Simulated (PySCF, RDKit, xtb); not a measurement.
# C2GeO: from the formula to a structure, part 2 of 3

Task: start from the formula C2GeO, draw up candidate structures, narrow them down in stages, and characterise the one that lies lowest at 298.15 K.

xtb, the unnamed code and PySCF; isolated molecules. Earlier steps stand in the parts before.

## (7) Are they minima? Harmonic frequencies

The lowest few go on as finalists. In this search the thermal terms come from GFN2-xTB at its own nearest minimum. The first, c458a:

The input, start.xyz:

```xyz
4
c458a
C     -2.038816     0.855785     0.259521
C     -0.774717     1.107984     0.413285
Ge     0.928445     1.451632     0.619280
O     -3.172286     0.630039     0.121124
```

Run with:

```console
$ xtb start.xyz --gfn 2 --ohess tight
```

Output (excerpt; [...] marks lines left out):

```text
[...]
         ::                     SUMMARY                     ::
         :::::::::::::::::::::::::::::::::::::::::::::::::::::
         :: total energy             -10.221831205557 Eh    ::
         :: gradient norm              0.000509959256 Eh/a0 ::
         :: HOMO-LUMO gap              2.666449051054 eV    ::
         ::.................................................::
         :: SCC energy               -10.368286248524 Eh    ::
         :: -> isotropic ES            0.010541260927 Eh    ::
         :: -> anisotropic ES          0.005226399623 Eh    ::
         :: -> anisotropic XC          0.002636625288 Eh    ::
         :: -> dispersion             -0.002287482380 Eh    ::
         :: repulsion energy           0.146455042967 Eh    ::
         :: add. restraining           0.000000000000 Eh    ::
         :: total charge              -0.000000000000 e     ::
         :::::::::::::::::::::::::::::::::::::::::::::::::::::
[...]
          | TOTAL ENERGY              -10.221831205531 Eh   |
          | TOTAL ENTHALPY            -10.203797428859 Eh   |
          | TOTAL FREE ENERGY         -10.235406635372 Eh   |
          | GRADIENT NORM               0.000509595237 Eh/α |
[...]
```

## (8) Thermal terms of the finalists

As xtb prints them, at 298.15 K, with its own treatment of low modes:

```csv
label,SMILES,spin,lowest mode (cm⁻¹),zero-point (kcal/mol),G − E (kcal/mol)
c458a,O=C=[C]=[Ge],singlet,116,8.0,-8.5
c217a,[O][C][C][Ge] ‡,triplet,88,6.8,-10.1
```

‡ marks the bonded skeleton alone, with all bonds drawn single: no Lewis structure was assigned that passes a check against the bond lengths.

## (9) The final energy

Single points at CCSD(T)/def2-SVP + MP2/def2-TZVPP - MP2/def2-SVP on the refined geometries decide the order.

c458a, CCSD(T)/def2-SVP:

The input, input.py:

```python
from pyscf import gto, scf, cc

mol = gto.Mole()
mol.atom = [
    ('C', (-2.038816, 0.855785, 0.259521)),
    ('C', (-0.774717, 1.107984, 0.413285)),
    ('Ge', (0.928445, 1.451632, 0.619280)),
    ('O', (-3.172286, 0.630039, 0.121124)),
]
mol.max_memory = 3720
mol.basis = 'def2-svp'
mol.verbose = 3
mol.build()

mf = scf.RHF(mol)
mf.conv_tol = 1e-09
mf.max_cycle = 100
mf.kernel()
if not mf.converged:
    mf = mf.newton().run(mf.mo_coeff, mf.mo_occ)

mycc = cc.CCSD(mf, frozen=12)
mycc.kernel()
e_t = mycc.ccsd_t()
etot = mycc.e_tot + e_t
print('Final energy', etot)
```

Run with:

```console
$ OMP_NUM_THREADS=2 python input.py
```

Output:

```text
converged SCF energy = -2225.52208658409
E(CCSD) = -2226.150429155519  E_corr = -0.6283425714251194
CCSD(T) correction = -0.0328386064995142
Final energy -2226.183267762018
```

Run time: 18 s. Hardware: 2 threads of Intel Xeon at 2.50GHz (Skylake/Cascade Lake), shared host; peak memory 0.26 GiB.

## (10) c458a at MP2/def2-TZVPP

The input, run.py:

```python
from pyscf import gto, scf, mp

system = gto.Mole()
system.atom = [
    ('C', (-2.038816, 0.855785, 0.259521)),
    ('C', (-0.774717, 1.107984, 0.413285)),
    ('Ge', (0.928445, 1.451632, 0.619280)),
    ('O', (-3.172286, 0.630039, 0.121124)),
]
system.basis = 'def2-tzvpp'
system.verbose = 3
system.spin = 0
system.charge = 0
system.max_memory = 3720
system.build()

calc0 = scf.RHF(system)
calc0.conv_tol = 1e-09
calc0.max_cycle = 100
calc0.kernel()
if not calc0.converged:
    calc0 = calc0.newton().run(calc0.mo_coeff, calc0.mo_occ)

pt = mp.MP2(calc0, frozen=12).run()
energy = pt.e_tot
print('Final energy', energy)
```

Run with:

```console
$ OMP_NUM_THREADS=2 python run.py
```

Output:

```text
converged SCF energy = -2225.96469753361
E(RMP2) = -2226.71241337046  E_corr = -0.74771583684863
E(SCS-RMP2) = -2226.67849540037  E_corr = -0.713797866760916
Final energy -2226.7124133704583
```

Wall time 12 s (2 threads of Intel Xeon at 2.50GHz (Skylake/Cascade Lake), shared host); peak memory 0.63 GiB.

## (11) c217a at CCSD(T)/def2-SVP

The input, run.py:

```python
from pyscf import gto, scf, cc

mol = gto.M(
    atom='''
C     -2.076653     0.861250     0.271463
C     -0.814779     1.112160     0.440923
Ge     1.054836     1.482655     0.698711
O     -3.218625     0.635950     0.117588
''',
    verbose=3,
    spin=2,
    max_memory=3720,
    basis='def2-svp',
)

hf = scf.UHF(mol)
hf.max_cycle = 100
hf.conv_tol = 1e-09
hf.kernel()
if not hf.converged:
    hf = hf.newton().run(hf.mo_coeff, hf.mo_occ)
for _ in range(3):
    mo, _, stable, _ = hf.stability(return_status=True)
    if stable:
        break
    hf.kernel(hf.make_rdm1(mo, hf.mo_occ))

mycc = cc.CCSD(hf, frozen=12)
mycc.kernel()
e_t = mycc.ccsd_t()
e_tot = mycc.e_tot + e_t
print('E(%s) = %.9f' % ('CCSD(T)', e_tot))
```

Run with:

```console
$ OMP_NUM_THREADS=2 python run.py
```

Output:

```text
WARN: HOMO -0.0406657139499935 >= LUMO -0.235943871208333

converged SCF energy = -2225.47498294297  <S^2> = 2.0638716  2S+1 = 3.0422831
<class 'pyscf.scf.uhf.UHF'> wavefunction is stable in the internal stability analysis
E(UCCSD) = -2226.069979611396  E_corr = -0.5949966684301244
UCCSD(T) correction = -0.0245300036031927
E(CCSD(T)) = -2226.094509615
```

It took 2.5 min on 2 threads of Intel Xeon at 2.50GHz (Skylake/Cascade Lake), shared host; peak memory 0.7 GiB.

## (12) The ranking

Energies in kcal/mol from c458a; G adds the thermal terms to the CCSD(T)/def2-SVP + MP2/def2-TZVPP - MP2/def2-SVP energy. The columns left of the relaxed level are at the tight-binding geometries.

```
label           SMILES     spin  HF/STO-3G  r2SCAN-D4/def2-SVP  PBE0-D3(BJ)/def2-SVP  HF/def2-SVP  MP2/def2-SVP  CCSD(T)/def2-SVP + MP2/def2-TZVPP - MP2/def2-SVP     G  share at equilibrium     T1
c458a     O=C=[C]=[Ge]  singlet        0.0                 0.0                   0.0          0.0           0.0                                               0.0   0.0               100.0 %  0.022
c217a  [O][C][C][Ge] ‡  triplet       22.5                51.6                  51.6         29.6          63.3                                              57.5  55.9               < 0.1 %  0.021
```

‡ marks the bonded skeleton alone, with all bonds drawn single: no Lewis structure was assigned that passes a check against the bond lengths.

Lowest found: c458a, `O=C=[C]=[Ge]`, a singlet. Bond lengths: C1–C2 1.298 Å, C2–Ge3 1.750 Å, C1–O4 1.164 Å. Angles: C1–C2–Ge3 179.9°, C2–C1–O4 180.0°.

```xyz
4

C    -2.0388    0.8558    0.2595
C    -0.7747    1.1080    0.4133
Ge    0.9284    1.4516    0.6193
O    -3.1723    0.6300    0.1211
```

## (13) Density, orbitals and dipole (PBE0/def2-TZVPD)

Changes to start.xyz since step 7:

```diff
@@ -1,3 +1,3 @@
 4
-c458a
+C2GeO
 C     -2.038816     0.855785     0.259521
```

The input, calc.py:

```python
from pyscf import gto, dft

system = gto.M(
    atom='start.xyz',
    max_memory=3720,
    basis='def2-tzvpd',
    verbose=3,
    spin=0,
    charge=0,
)

myscf = dft.RKS(system)
myscf.xc = 'pbe0'
myscf = myscf.density_fit(auxbasis='def2-universal-jkfit')
myscf.max_cycle = 100
myscf.conv_tol = 1e-09
myscf.grids.level = 3
myscf.kernel()
if not myscf.converged:
    myscf = myscf.newton().run(myscf.mo_coeff, myscf.mo_occ)

e_tot = myscf.e_tot
print(f'total energy: {e_tot:.8f} hartree')
grad = myscf.nuc_grad_method().kernel()
dip = myscf.dip_moment()
pop, q = myscf.mulliken_pop()
```

Run with:

```console
$ OMP_NUM_THREADS=2 python calc.py
```

Output:

```text
converged SCF energy = -2228.01025741209
total energy: -2228.01025741 hartree
--------------- DFRKS gradients ---------------
         x                y                z
0 C    -0.0044948460    -0.0009434622    -0.0004825758
1 C     0.0093842183     0.0018679898     0.0011274812
2 Ge     0.0026112071     0.0005342500     0.0003155417
3 O    -0.0074859379    -0.0014712916    -0.0009358505
----------------------------------------------
Dipole moment(X, Y, Z, Debye):  2.67109,  0.53744,  0.32399
 ** Mulliken pop  **
pop of  0 C 1s            0.85677
pop of  0 C 2s            1.11276
pop of  0 C 3s            0.59943
pop of  0 C 4s            0.40067
pop of  0 C 5s           -0.03992
pop of  0 C 6s            0.00282
pop of  0 C 2px           0.55197
pop of  0 C 2py           0.34655
pop of  0 C 2pz           0.34123
pop of  0 C 3px           0.39308
pop of  0 C 3py           0.38353
pop of  0 C 3pz           0.38323
pop of  0 C 4px          -0.18088
pop of  0 C 4py          -0.05311
pop of  0 C 4pz          -0.04953
pop of  0 C 3dxy          0.01388
pop of  0 C 3dyz          0.00075
pop of  0 C 3dz^2         0.00378
pop of  0 C 3dxz          0.01393
pop of  0 C 3dx2-y2       0.01089
pop of  0 C 4dxy          0.05817
pop of  0 C 4dyz          0.00334
pop of  0 C 4dz^2         0.00678
pop of  0 C 4dxz          0.06142
pop of  0 C 4dx2-y2       0.02132
pop of  0 C 5dxy          0.01487
pop of  0 C 5dyz          0.00099
pop of  0 C 5dz^2        -0.00355
pop of  0 C 5dxz          0.01749
pop of  0 C 5dx2-y2      -0.00878
pop of  0 C 4f-3          0.00622
pop of  0 C 4f-2          0.00096
pop of  0 C 4f-1          0.00053
pop of  0 C 4f+0          0.00278
pop of  0 C 4f+1          0.00257
pop of  0 C 4f+2          0.00423
pop of  0 C 4f+3          0.00472
pop of  1 C 1s            0.85523
pop of  1 C 2s            1.11538
pop of  1 C 3s            0.55570
pop of  1 C 4s            0.39096
pop of  1 C 5s            0.46527
pop of  1 C 6s           -0.05462
pop of  1 C 2px           0.47323
pop of  1 C 2py           0.39692
pop of  1 C 2pz           0.39492
pop of  1 C 3px           0.39234
pop of  1 C 3py           0.47658
pop of  1 C 3pz           0.47878
pop of  1 C 4px          -0.25392
pop of  1 C 4py           0.27537
pop of  1 C 4pz           0.29009
pop of  1 C 3dxy          0.00157
pop of  1 C 3dyz          0.00007
pop of  1 C 3dz^2         0.00136
pop of  1 C 3dxz          0.00125
pop of  1 C 3dx2-y2       0.00373
pop of  1 C 4dxy          0.00284
pop of  1 C 4dyz          0.00021
pop of  1 C 4dz^2         0.00031
pop of  1 C 4dxz          0.00303
pop of  1 C 4dx2-y2       0.00093
pop of  1 C 5dxy          0.01997
pop of  1 C 5dyz          0.00102
pop of  1 C 5dz^2         0.00207
pop of  1 C 5dxz          0.02123
pop of  1 C 5dx2-y2       0.00698
pop of  1 C 4f-3          0.00198
pop of  1 C 4f-2          0.00031
pop of  1 C 4f-1          0.00017
pop of  1 C 4f+0          0.00086
pop of  1 C 4f+1          0.00093
pop of  1 C 4f+2          0.00131
pop of  1 C 4f+3          0.00164
pop of  2 Ge 1s           1.99959
pop of  2 Ge 2s           2.00320
pop of  2 Ge 3s           1.18515
pop of  2 Ge 4s           0.76191
pop of  2 Ge 5s           1.09713
pop of  2 Ge 6s           1.18948
pop of  2 Ge 7s           0.09233
pop of  2 Ge 2px          1.99276
pop of  2 Ge 2py          1.99265
pop of  2 Ge 2pz          1.99265
pop of  2 Ge 3px          1.49276
pop of  2 Ge 3py          1.47209
pop of  2 Ge 3pz          1.47153
pop of  2 Ge 4px          0.50793
pop of  2 Ge 4py          0.52396
pop of  2 Ge 4pz          0.52440
pop of  2 Ge 5px          0.59791
pop of  2 Ge 5py          0.23722
pop of  2 Ge 5pz          0.22745
pop of  2 Ge 6px          0.16763
pop of  2 Ge 6py          0.21860
pop of  2 Ge 6pz          0.22001
pop of  2 Ge 3dxy         1.77044
pop of  2 Ge 3dyz         1.76914
pop of  2 Ge 3dz^2        1.76939
pop of  2 Ge 3dxz         1.77047
pop of  2 Ge 3dx2-y2      1.77000
pop of  2 Ge 4dxy         0.21893
pop of  2 Ge 4dyz         0.21943
pop of  2 Ge 4dz^2        0.21919
pop of  2 Ge 4dxz         0.21897
pop of  2 Ge 4dx2-y2      0.21873
pop of  2 Ge 5dxy         0.01885
pop of  2 Ge 5dyz         0.00793
pop of  2 Ge 5dz^2        0.01575
pop of  2 Ge 5dxz         0.01703
pop of  2 Ge 5dx2-y2      0.03033
pop of  2 Ge 6dxy         0.02522
pop of  2 Ge 6dyz         0.00567
pop of  2 Ge 6dz^2        0.00790
pop of  2 Ge 6dxz         0.02606
pop of  2 Ge 6dx2-y2      0.01483
pop of  2 Ge 7dxy         0.00455
pop of  2 Ge 7dyz        -0.00007
pop of  2 Ge 7dz^2       -0.00027
pop of  2 Ge 7dxz         0.00500
pop of  2 Ge 7dx2-y2      0.00017
pop of  2 Ge 4f-3         0.00462
pop of  2 Ge 4f-2         0.00060
pop of  2 Ge 4f-1         0.00037
pop of  2 Ge 4f+0         0.00177
pop of  2 Ge 4f+1         0.00316
pop of  2 Ge 4f+2         0.00267
pop of  2 Ge 4f+3         0.00498
pop of  3 O 1s            0.79340
pop of  3 O 2s            1.17660
pop of  3 O 3s            0.61171
pop of  3 O 4s            0.91934
pop of  3 O 5s            0.37636
pop of  3 O 6s            0.03511
pop of  3 O 2px           0.62274
pop of  3 O 2py           0.62187
pop of  3 O 2pz           0.62183
pop of  3 O 3px           0.53368
pop of  3 O 3py           0.61553
pop of  3 O 3pz           0.61763
pop of  3 O 4px           0.12691
pop of  3 O 4py           0.26577
pop of  3 O 4pz           0.26935
pop of  3 O 5px           0.00214
pop of  3 O 5py           0.00521
pop of  3 O 5pz           0.00529
pop of  3 O 3dxy          0.00124
pop of  3 O 3dyz          0.00006
pop of  3 O 3dz^2         0.00061
pop of  3 O 3dxz          0.00115
pop of  3 O 3dx2-y2       0.00170
pop of  3 O 4dxy          0.00896
pop of  3 O 4dyz          0.00050
pop of  3 O 4dz^2         0.00184
pop of  3 O 4dxz          0.00919
pop of  3 O 4dx2-y2       0.00541
pop of  3 O 5dxy          0.00912
pop of  3 O 5dyz          0.00051
pop of  3 O 5dz^2         0.00152
pop of  3 O 5dxz          0.00946
pop of  3 O 5dx2-y2       0.00456
pop of  3 O 4f-3          0.00048
pop of  3 O 4f-2          0.00008
pop of  3 O 4f-1          0.00004
pop of  3 O 4f+0          0.00022
pop of  3 O 4f+1          0.00019
pop of  3 O 4f+2          0.00033
pop of  3 O 4f+3          0.00035
 ** Mulliken atomic charges  **
charge of    0C =      0.71412
charge of    1C =     -0.32599
charge of    2Ge =     -0.11014
charge of    3O =     -0.27799
```

It took 40 s on 2 threads of Intel Xeon at 2.50GHz (Skylake/Cascade Lake), shared host; peak memory 1.4 GiB.

## (14) Electronic excitations (TD-CAM-B3LYP/def2-SVPD)

An in-house driver calls PySCF's response routines at TD-CAM-B3LYP/def2-SVPD; it has no typed input.

Output:

```text
coarse grid: 22960 points
cycle   1  E = -2227.9352259223  dE =  2.734e-02  |g| = 7.823e-01  |ddm| = 5.530e+00
cycle   2  E = -2227.5439353858  dE =  3.913e-01  |g| = 1.516e+00  |ddm| = 2.774e+00
cycle   3  E = -2228.0550428909  dE = -5.111e-01  |g| = 2.066e-01  |ddm| = 1.705e+00
cycle   4  E = -2228.0655445445  dE = -1.050e-02  |g| = 7.742e-02  |ddm| = 5.365e-01
cycle   5  E = -2228.0669727171  dE = -1.428e-03  |g| = 2.025e-02  |ddm| = 1.596e-01
cycle   6  E = -2228.0670702757  dE = -9.756e-05  |g| = 8.692e-03  |ddm| = 4.838e-02
cycle   7  E = -2228.0670872329  dE = -1.696e-05  |g| = 3.533e-03  |ddm| = 1.454e-02
cycle   8  E = -2228.0670901032  dE = -2.870e-06  |g| = 5.363e-04  |ddm| = 6.399e-03
final grid: 46664 points
cycle   9  E = -2228.0670710995  dE =  1.742e-08  |g| = 6.750e-04  |ddm| = 3.195e-03
cycle  10  E = -2228.0670709194  dE =  1.801e-07  |g| = 1.068e-03  |ddm| = 2.601e-03
cycle  11  E = -2228.0670712210  dE = -3.016e-07  |g| = 4.126e-05  |ddm| = 1.548e-03
cycle  12  E = -2228.0670712213  dE = -3.101e-10  |g| = 2.143e-05  |ddm| = 1.482e-04
converged SCF energy = -2228.0670712213

Static polarisability (au): isotropic 62.569, principal 40.722 40.722 106.263

Singlet excitations
state   eV       nm        f      main configurations
  1   2.9692    417.6   0.00000   H->L+1 0.48, H-1->L 0.48
  2   3.1954    388.0   0.00000   H-1->L 0.46, H->L+1 0.46
  3   3.1954    388.0   0.00000   H->L 0.46, H-1->L+1 0.46
  4   5.0654    244.8   0.05588   H-2->L+1 0.78, H-2->L 0.20
  5   5.0654    244.8   0.05589   H-2->L 0.78, H-2->L+1 0.20
  6   5.7888    214.2   0.81820   H-1->L+1 0.46, H->L 0.46
  7   6.7972    182.4   0.07396   H->L+2 0.84, H->L+3 0.14
  8   6.7972    182.4   0.07396   H-1->L+2 0.84, H-1->L+3 0.14

Triplet excitations (Tamm-Dancoff, eV): 2.5276 2.7373 2.7373
```

Wall time 20 s (2 threads of Intel Xeon at 2.50GHz (Skylake/Cascade Lake), shared host); peak memory 0.37 GiB.

The roots found:

```csv
excited state,energy (eV),strength
1,2.969,0.0000
2,3.195,0.0000
3,3.195,0.0000
4,5.065,0.0559
5,5.065,0.0559
6,5.789,0.8182
7,6.797,0.0740
8,6.797,0.0740
```

## (15) NMR shieldings (GIAO PBE0/pcSseg-1)

An in-house driver calls PySCF's response routines at GIAO PBE0/pcSseg-1; it has no typed input.

Output:

```text
coarse grid: 22960 points
cycle   1  E = -2227.5486193425  dE =  2.870e-03  |g| = 1.096e+00  |ddm| = 2.508e+00
cycle   2  E = -2226.1317051972  dE =  1.417e+00  |g| = 2.382e+00  |ddm| = 2.623e+00
cycle   3  E = -2227.5814876260  dE = -1.450e+00  |g| = 6.358e-01  |ddm| = 2.387e+00
cycle   4  E = -2227.7072509120  dE = -1.258e-01  |g| = 1.961e-01  |ddm| = 6.934e-01
cycle   5  E = -2227.7128405294  dE = -5.590e-03  |g| = 1.208e-01  |ddm| = 2.407e-01
cycle   6  E = -2227.7163419683  dE = -3.501e-03  |g| = 5.051e-02  |ddm| = 1.179e-01
cycle   7  E = -2227.7167569967  dE = -4.150e-04  |g| = 1.984e-02  |ddm| = 4.594e-02
cycle   8  E = -2227.7168848920  dE = -1.279e-04  |g| = 2.775e-03  |ddm| = 1.970e-02
cycle   9  E = -2227.7168874197  dE = -2.528e-06  |g| = 2.143e-04  |ddm| = 2.844e-03
final grid: 46664 points
cycle  10  E = -2227.7168868773  dE =  5.841e-09  |g| = 2.710e-04  |ddm| = 4.251e-04
cycle  11  E = -2227.7168868279  dE =  4.944e-08  |g| = 4.521e-04  |ddm| = 5.915e-04
cycle  12  E = -2227.7168868858  dE = -5.795e-08  |g| = 1.557e-04  |ddm| = 5.327e-04
cycle  13  E = -2227.7168868917  dE = -5.907e-09  |g| = 1.456e-05  |ddm| = 1.404e-04
cycle  14  E = -2227.7168868918  dE = -5.139e-11  |g| = 4.508e-06  |ddm| = 1.266e-05
converged SCF energy = -2227.7168868918

GIAO shielding tensors (ppm)
atom      isotropic    diamagn.    paramagn.     s11        s22        s33       span
  0 C       72.080     261.448    -189.369    -35.625    -35.624    287.489    323.113
  1 C       86.860     263.394    -176.535    -16.172    -16.172    292.922    309.094
  2 Ge    1014.976    2756.893   -1741.917    142.152    142.164   2760.611   2618.459
  3 O      157.349     401.396    -244.047     28.410     28.413    415.223    386.813
```

Wall time 15 s (2 threads of Intel Xeon at 2.50GHz (Skylake/Cascade Lake), shared host); peak memory 0.35 GiB.

Isotropic shieldings, averaged over atoms that the bond graph makes equivalent (absolute, not shifts):

| atoms | shielding (ppm) |
| --- | --- |
| C1 | 72.1 |
| C2 | 86.9 |
| Ge3 | 1015.0 |
| O4 | 157.3 |

## (16) The cation at the same geometry (PBE0/def2-TZVPD)

The input, geometry.xyz:

```xyz
4

C     -2.038816     0.855785     0.259521
C     -0.774717     1.107984     0.413285
Ge     0.928445     1.451632     0.619280
O     -3.172286     0.630039     0.121124
```

The input, job.py:

```python
from pyscf import gto, dft

mol = gto.M(
    atom='geometry.xyz',
    charge=1,
    spin=1,
    basis='def2-tzvpd',
    verbose=3,
    max_memory=3720,
)

myscf = dft.UKS(mol)
myscf.xc = 'pbe0'
myscf = myscf.density_fit(auxbasis='def2-universal-jkfit')
myscf.conv_tol = 1e-09
myscf.max_cycle = 100
myscf.grids.level = 3
myscf.kernel()
if not myscf.converged:
    myscf = myscf.newton().run(myscf.mo_coeff, myscf.mo_occ)
for _ in range(3):
    mo, _, stable, _ = myscf.stability(return_status=True)
    if stable:
        break
    myscf.kernel(myscf.make_rdm1(mo, myscf.mo_occ))

etot = myscf.e_tot
print('E(%s) = %.9f' % ('PBE0', etot))
```

Run with:

```console
$ OMP_NUM_THREADS=2 python job.py
```

Output:

```text
WARN: HOMO -0.29607005772029 >= LUMO -0.29607005772029

converged SCF energy = -2227.66186881873  <S^2> = 0.76239632  2S+1 = 2.0123581
<class 'pyscf.df.df_jk.DFUKS'> wavefunction is stable in the internal stability analysis
E(PBE0) = -2227.661868819
```

Wall time 4.3 min (2 threads of Intel Xeon at 2.50GHz (Skylake/Cascade Lake), shared host); peak memory 0.65 GiB.

(Part 2 of 3 ends here.)
